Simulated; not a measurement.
# CH5BFNO: the cost of one run

Computed with an electronic-structure code, Gaussian basis. Level: PBE0-D4, def2-SVP first, then def2-TZVP.

114 further runs of the same task are left out: 114 set aside as unsound or not needed.

### 1 The system as given

The guess: 10 atoms, charge 0, spin multiplicity 1.

Atoms are counted from 1 here; the program's logs count them from 0.

Bond lengths: B1–N2 1.565 Å, B1–O4 1.289 Å, B1–F6 1.322 Å, N2–C3 1.462 Å, N2–H7 1.016 Å, C3–H8 1.090 Å, C3–H9 1.092 Å, C3–H10 1.088 Å. Angles: N2–B1–O4 101.8°, N2–B1–F6 122.7°, O4–B1–F6 135.6°, B1–N2–C3 122.5°, B1–N2–H7 115.6°, C3–N2–H7 109.6°, N2–C3–H8 110.3°, N2–C3–H9 111.7°, N2–C3–H10 108.5°, H8–C3–H9 109.0°, H8–C3–H10 108.9°, H9–C3–H10 108.5°.

Geometry (Å):

```mol
CH5BFNO
  3D, bonds by distance, orders not assigned

 10  8  0  0  0  0  0  0  0  0999 V2000
   -0.4763    0.1462    1.3555 B   0  0
    0.4759    0.1431    0.1129 N   0  0
   -0.0126   -0.0636   -1.2492 C   0  0
   -0.0754   -0.8978    1.9966 O   0  0
    0.7182   -0.8781    0.9167 H   0  0
   -1.4003    1.0728    1.5440 F   0  0
    1.1977    0.8579    0.1105 H   0  0
    0.8063   -0.3679   -1.9018 H   0  0
   -0.4723    0.8406   -1.6544 H   0  0
   -0.7612   -0.8533   -1.2308 H   0  0
  1  2  8  0
  1  4  8  0
  1  6  8  0
  2  3  8  0
  2  7  8  0
  3  8  8  0
  3  9  8  0
  3 10  8  0
M  END
```

Distances that are to change: N2–H5 1.32 Å, B1–N2 1.57 Å, O4–H5 1.34 Å.

### 2 Constrained relaxation of the guess

Input file hold/in.yaml:

```yaml
crystal:
  periodic: [false, false, false]
  atoms:
    - {symbol: B, position_ang: [-0.476300, 0.146200, 1.355500]}
    - {symbol: N, position_ang: [0.475900, 0.143100, 0.112900]}
    - {symbol: C, position_ang: [-0.012600, -0.063600, -1.249200]}
    - {symbol: O, position_ang: [-0.075400, -0.897800, 1.996600]}
    - {symbol: H, position_ang: [0.718200, -0.878100, 0.916700]}
    - {symbol: F, position_ang: [-1.400300, 1.072800, 1.544000]}
    - {symbol: H, position_ang: [1.197700, 0.857900, 0.110500]}
    - {symbol: H, position_ang: [0.806300, -0.367900, -1.901800]}
    - {symbol: H, position_ang: [-0.472300, 0.840600, -1.654400]}
    - {symbol: H, position_ang: [-0.761200, -0.853300, -1.230800]}
basis:
  gaussian: {orbitals: def2-SVP}
hamiltonian: {xc: pbe0, dispersion: d4}
relax: {f_tol: 0.04, max_steps: 150, escape_saddle: false, constraints: [{distance: [1, 4]}, {distance: [0, 1]}, {distance: [3, 4]}]}
```

Command:

```console
dft run in.yaml --threads 4 --pin off --events-out ev --progress --plain --max-ram 9574MiB
```

**Question.** How long does this run take on 4 threads of Arm Neoverse N1, shared host?

About 14 s.
